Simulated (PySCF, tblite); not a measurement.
# C₂H₂BrN₃: geometry, infrared bands, NMR shifts and spin-spin couplings

Aim: predict the infrared bands, NMR shifts and spin-spin couplings of C₂H₂BrN₃ (`Brc1cn[nH]n1`).

Programs: tblite 0.8.0 and PySCF 2.14.0, with density-fitted response routines of our own. Each step states its level of theory. These are calculated values for one molecule in the gas phase, unless marked as measured. Atoms are numbered from 0 throughout.

## Step 1: The starting structure

8 atoms, charge 0, multiplicity 1; geometry from: force field or distance geometry start.

Bonds of the start (Å): Br0–C1 1.91, C1–C2 1.37, C2–N3 1.36, N3–N4 1.35, N4–N5 1.34, N5–C1 1.37, C2–H6 1.08, N4–H7 1.05.

## Step 2: Relaxing the molecule with GFN2-xTB

The job: settings as JSON, then the geometry in Å.

```
{"job": {"kind": "relax", "xc": "GFN2-xTB", "basis": "xTB"}, "charge": 0, "multiplicity": 1}
Br     2.544700    -1.224900     0.029900
C      0.802700    -0.453100    -0.002400
C      0.502900     0.881800     0.028600
N     -0.855400     0.973600    -0.011100
N     -1.369800    -0.274200    -0.029000
N     -0.366000    -1.158900    -0.033500
H      1.145400     1.752300     0.051400
H     -2.395500    -0.487200    -0.058500
```

The run is started by

```sh
OMP_NUM_THREADS=1 python probes_run.py task.json out
```

One launch serves the whole session: the jobs run in the order shown.

**Question.** This job is followed by: GFN2-xTB harmonic vibrations, gas phase; GIAO PBE0/pcSseg-1 NMR shielding, non-relativistic, gas phase; B3LYP/pcJ-1 Br:pcSseg-1 indirect spin-spin coupling, non-relativistic, gas phase. What will the session give for the following? strongest single infrared mode (GFN2-xTB); zero-point energy (GFN2-xTB); 13C shifts against TMS (PBE0/pcSseg-1); 1H shifts against TMS (PBE0/pcSseg-1); 79Br shifts against HBr (PBE0/pcSseg-1); 15N shifts against NH3 (PBE0/pcSseg-1); surface potential, least and greatest; largest coupling of the table (B3LYP/pcSseg-1+pcJ-1).

**Answer**, as computed:

```
                                            quantity                    value
           strongest single infrared mode (GFN2-xTB)      689 cm⁻¹, 63 km/mol
                        zero-point energy (GFN2-xTB)            30.1 kcal/mol
              13C shifts against TMS (PBE0/pcSseg-1)         146.0, 140.5 ppm
               1H shifts against TMS (PBE0/pcSseg-1)          10.98, 7.73 ppm
             79Br shifts against HBr (PBE0/pcSseg-1)                  420 ppm
              15N shifts against NH3 (PBE0/pcSseg-1)  366.8, 362.0, 261.5 ppm
               surface potential, least and greatest       -1.29 V and 2.65 V
largest coupling of the table (B3LYP/pcSseg-1+pcJ-1)  1J(C,H) C2–H6, 210.9 Hz
```

What this shows: The optimisation took 17 steps and gained 0.386 eV; among the close pairs (by a distance rule), C2–N3 changed most, from 1.362 to 1.319 Å. No mode is imaginary among the 18: a minimum at this level. The strongest single mode, at 689 cm⁻¹, moves mainly H7. GFN2-xTB is a fitted tight-binding method: band positions and strengths are rough. Its intensities can rank the bands wrongly. C1 stands next to heavy halogen, whose spin-orbit shielding this run leaves out, so the computed shift lies too far downfield, most of all for carbon beside Br or I. At PBE0/pcSseg-1: The largest span, 1282 ppm, is at Br0, where the paramagnetic term is -918 ppm. NICS(1)zz of -33 ppm above the planar ring from C1 marks a diatropic (aromatic) ring current. By nearest atom (PBE0/pcSseg-1), the HOMO sits on Br0 45 %; C1 16 % and the LUMO on N3, N5 about 28 % each; N4 20 %. In the run at B3LYP/pcSseg-1+pcJ-1, the largest coupling of the table is C2–H6, 210.9 Hz, of which the Fermi-contact term gives 209.4 Hz. Spin-orbit coupling is left out, which matters for shieldings and couplings at and beside the heavy atoms.

Run times (inputs of 8 atoms), wall time on one thread of Intel Xeon Platinum 8375C: PBE0/pcSseg-1 NMR shielding in PySCF, 16 s. Each time covers all that its run computed. The hosts were shared with other jobs.
